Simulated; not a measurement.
# CsLa4: a trial structure relaxed, part 2 of 2

Where does this trial cell of CsLa4 go when cell and atoms are let free?

DFT PBE, scalar-relativistic, plane waves, PAW. Earlier steps stand in the parts before.

## Step 5: Outcome

The summary covers parts 1 to 2. Changes of volume or cell count from the first structure of part 1.

| quantity | value |
| --- | --- |
| symmetry at the end (tolerance 0.05 Å) | space group Pm-3m (No. 221) |
| conventional cell | a = 5.982 Å, b = 5.982 Å, c = 5.982 Å, α = 90.00°, β = 90.00°, γ = 90.00° |
| volume | 42.82 Å³/atom |
| energy over the elements | +0.81 eV/atom |
| gap on the mesh | none (metal) |

**Reading.** The space group Pm-3m (No. 221) is kept, and the volume per atom grows by 18.9 % from the first guess. With a positive formation energy it can't be a ground state. No finished test with a distortion of lower symmetry is shown, so the end may be a saddle point. Spin-orbit coupling is left out for La.

Wall times with 5 atoms in the input, where recorded: PBE single point, 5.3 s; PBE cell relaxation (2 runs), 21 to 33 s each. They ran on one thread of Arm Neoverse V2. The times give a sense of scale, and aren't a controlled comparison. The hosts were shared, and the program was a development build.
